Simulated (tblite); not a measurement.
# AlGeH4F (SMILES [F][GeH2][AlH2]): GFN2-xTB

Aim: the energy change on altering one bond length of AlGeH4F at GFN2-xTB, from 2 runs. 

The calculation is run with tblite 0.8.0.

19 further runs of the same task are left out: 19 set aside as unsound or not needed.

### 1 The structure to begin with

AlGeH4F: 7 atoms, total charge 0, spin state singlet. SMILES: `[F][GeH2][AlH2]`. The shape is that of a PBE0-D4/def2-TZVP optimisation.

Bond lengths: F1–Ge2 1.758 Å, Ge2–Al3 2.493 Å, Ge2–H4 1.545 Å, Ge2–H5 1.546 Å, Al3–H6 1.587 Å, Al3–H7 1.583 Å. Angles: F1–Ge2–Al3 108.2°, F1–Ge2–H4 104.5°, F1–Ge2–H5 104.5°, Al3–Ge2–H4 115.6°, Al3–Ge2–H5 115.7°, Ge2–Al3–H6 118.2°, Ge2–Al3–H7 120.5°, H4–Ge2–H5 107.3°, H6–Al3–H7 121.3°.

### 2 Energy and forces at GFN2-xTB

File input.xyz:

```xyz
7
start geometry
F     -2.229200     0.085200     0.223500
Ge    -0.744100    -0.302600    -0.633200
Al     1.179800     0.371100     0.802700
H     -0.856100    -1.814100    -0.935500
H     -0.868400     0.445700    -1.979900
H      2.647700     0.124500     0.252800
H      0.931500     1.022100     2.223800
```

File calc.py:

```python
import json
import numpy as np
from tblite.interface import Calculator
from tblite.interface import symbols_to_numbers

symbols = list(map(str, np.loadtxt("input.xyz", skiprows=2, usecols=0, dtype=str, ndmin=1)))
numbers = np.array(symbols_to_numbers(symbols))
positions = np.loadtxt("input.xyz", skiprows=2, usecols=(1, 2, 3), ndmin=2) / 0.5291772

calc = Calculator("GFN2-xTB", numbers, positions, charge=0, uhf=0)
calc.set("accuracy", 0.1)
calc.add("spin-polarization", 1.0)
sp = calc.singlepoint()

print(f"total energy: {sp.get('energy'):.8f} Eh")
eps = np.atleast_2d(sp.get("orbital-energies")) * 27.211386
occ = np.atleast_2d(sp.get("orbital-occupations"))
filled = occ.sum(axis=0) if eps.shape[0] == 1 else occ[0]
homo = np.nonzero(filled > 0.5)[0].max()
print(f"HOMO {eps[0, homo]:.4f} eV")
if homo + 1 < eps.shape[1]:
    print(f"LUMO {eps[0, homo + 1]:.4f} eV, gap {eps[0, homo + 1] - eps[0, homo]:.4f} eV")
mu = sp.get("dipole") * 2.541746
print(f"dipole: {np.linalg.norm(mu):.4f} D, components " + " ".join(f"{c:.4f}" for c in mu))
q = sp.get("charges")
g = sp.get("gradient")
print("atom     charge      dE/dx        dE/dy        dE/dz   (Eh/bohr)")
for i, s in enumerate(symbols):
    print(f"{s:<2}{i + 1:<3} {q[i]:9.4f} {g[i, 0]:12.7f} {g[i, 1]:12.7f} {g[i, 2]:12.7f}")
print(f"gradient norm {np.linalg.norm(g):.6f} Eh/bohr")
out = {k: np.asarray(sp.get(k)).tolist() for k in ("energy", "gradient", "charges", "dipole", "orbital-energies", "orbital-occupations")}
out.update(symbols=symbols, positions=(positions * 0.529177210903).tolist())
json.dump(out, open("results.json", "w"))
```

On the command line:

```bash
$ python calc.py
```

Log:

```text
------------------------------------------------------------
  cycle        total energy    energy error   density error
------------------------------------------------------------
      1     -9.631446365129  -9.6564684E+00   4.9827343E-01
      2     -9.766929904146  -1.3548354E-01   3.5173644E-01
      3     -9.758507351285   8.4225529E-03   2.0383328E-01
      4     -9.725207793448   3.3299558E-02   1.5622832E-01
      5     -9.782906732775  -5.7698939E-02   5.6589555E-02
      6     -9.790150639378  -7.2439066E-03   1.1740225E-02
      7     -9.790287596714  -1.3695734E-04   1.8886252E-03
      8     -9.790279807964   7.7887502E-06   2.6453048E-03
      9     -9.790290581765  -1.0773802E-05   3.6829720E-04
     10     -9.790290701045  -1.1927934E-07   1.4520138E-04
     11     -9.790290723394  -2.2349315E-08   6.3728173E-05
     12     -9.790290727602  -4.2078412E-09   1.6171398E-05
     13     -9.790290727743  -1.4132517E-10   2.7290933E-06
     14     -9.790290727754  -1.1235457E-11   9.7023134E-07
------------------------------------------------------------

 total:                                   0.006 sec
total energy: -9.79029073 Eh
HOMO -10.7575 eV
LUMO -7.0466 eV, gap 3.7109 eV
dipole: 2.3740 D, components 2.2019 -0.3587 -0.8115
atom     charge      dE/dx        dE/dy        dE/dz   (Eh/bohr)
F 1     -0.2701    0.0061554    0.0012157    0.0025543
Ge2      0.1846   -0.0215030   -0.0021199   -0.0042271
Al3      0.4362   -0.0007283   -0.0011677   -0.0027779
H 4     -0.0139    0.0066632   -0.0035312    0.0030374
H 5     -0.0139    0.0066248    0.0046741   -0.0007531
H 6     -0.1693    0.0061983   -0.0014027   -0.0030332
H 7     -0.1535   -0.0034104    0.0023318    0.0051995
gradient norm 0.027683 Eh/bohr
```

It took 0.2 s on 1 thread of Intel Xeon at 2.70GHz, shared host.

### 3 The distorted shape, same level

File molecule.xyz:

```xyz
7
start geometry
F     -3.191143    -0.251648    -0.494445
Ge    -1.706043    -0.639448    -1.351145
Al     1.179800     0.371100     0.802700
H     -1.818043    -2.150948    -1.653445
H     -1.830343     0.108852    -2.697845
H      2.647700     0.124500     0.252800
H      0.931500     1.022100     2.223800
```

File script.py:

```python
# GFN2-xTB energy and gradient
import json
import numpy as np
from tblite.interface import Calculator
from tblite.interface import symbols_to_numbers

symbols = list(map(str, np.loadtxt("molecule.xyz", skiprows=2, usecols=0, dtype=str, ndmin=1)))
numbers = np.array(symbols_to_numbers(symbols))
positions = np.loadtxt("molecule.xyz", skiprows=2, usecols=(1, 2, 3), ndmin=2) / 0.5291772

calc = Calculator("GFN2-xTB", numbers, positions, charge=0, uhf=0)
calc.set("verbosity", 0)
calc.set("accuracy", 0.1)
calc.add("spin-polarization", 1.0)
sp = calc.singlepoint()

print(f"Total energy: {sp.get('energy') * 627.5095:.8f} kcal/mol")
eps = np.atleast_2d(sp.get("orbital-energies")) * 27.211386
occ = np.atleast_2d(sp.get("orbital-occupations"))
filled = occ.sum(axis=0) if eps.shape[0] == 1 else occ[0]
homo = np.nonzero(filled > 0.5)[0].max()
print(f"HOMO {eps[0, homo]:.4f} eV")
if homo + 1 < eps.shape[1]:
    print(f"LUMO {eps[0, homo + 1]:.4f} eV, gap {eps[0, homo + 1] - eps[0, homo]:.4f} eV")
mu = sp.get("dipole") * 2.541746
print(f"dipole: {np.linalg.norm(mu):.4f} D, components " + " ".join(f"{c:.4f}" for c in mu))
q = sp.get("charges")
g = sp.get("gradient")
print("atom     charge      dE/dx        dE/dy        dE/dz   (Eh/bohr)")
for i, s in enumerate(symbols):
    print(f"{s:<2}{i + 1:<3} {q[i]:9.4f} {g[i, 0]:12.7f} {g[i, 1]:12.7f} {g[i, 2]:12.7f}")
print(f"gradient norm {np.linalg.norm(g):.6f} Eh/bohr")
out = {k: np.asarray(sp.get(k)).tolist() for k in ("energy", "gradient", "charges", "dipole", "orbital-energies", "orbital-occupations")}
out.update(symbols=symbols, positions=(positions * 0.529177210903).tolist())
json.dump(out, open("results.json", "w"))
```

On the command line:

```bash
$ python script.py
```

Log:

```text
Total energy: -6108.06571562 kcal/mol
HOMO -9.6909 eV
LUMO -8.3238 eV, gap 1.3671 eV
dipole: 3.1709 D, components 3.1708 0.0244 0.0092
atom     charge      dE/dx        dE/dy        dE/dz   (Eh/bohr)
F 1     -0.2893    0.0074249    0.0009159    0.0018917
Ge2      0.2030   -0.0412437   -0.0100242   -0.0211301
Al3      0.4271    0.0180598    0.0063324    0.0133412
H 4     -0.0412    0.0069330    0.0018319    0.0023371
H 5     -0.0412    0.0069394    0.0006694    0.0028607
H 6     -0.1341    0.0035274   -0.0008962   -0.0019280
H 7     -0.1243   -0.0016408    0.0011708    0.0026274
gradient norm 0.054712 Eh/bohr
```

Wall time 0.27 s (1 thread of Intel Xeon at 2.70GHz, shared host).

### 4 Results

Level: GFN2-xTB.

```
                                                           quantity        value
                                          first shape: total energy  -9.79029 Eh
                                         first shape: dipole moment       2.37 D
                                           first shape: HOMO energy    -10.76 eV
                                           first shape: LUMO energy     -7.05 eV
                                         first shape: HOMO–LUMO gap      3.71 eV
                              first shape: largest force on an atom   1.132 eV/Å
                                      distorted shape: total energy  -9.73382 Eh
                                     distorted shape: dipole moment       3.17 D
                                       distorted shape: HOMO energy     -9.69 eV
                                       distorted shape: LUMO energy     -8.32 eV
                                     distorted shape: HOMO–LUMO gap      1.37 eV
                          distorted shape: largest force on an atom   2.438 eV/Å
energy change with the Ge2–Al3 bond stretched from 2.493 to 3.740 Å     1.537 eV
```

**Reading.** With the Ge2–Al3 bond stretched from 2.493 to 3.740 Å the energy rises by 1.54 eV (148 kJ/mol). The first shape isn't relaxed at this level, so the change isn't measured from a minimum. The largest force (first shape) is 1.13 eV/Å: the shape isn't a stationary point for this species at this level. Mulliken charges (first shape) run from -0.27 on F1 to +0.44 on Al3.
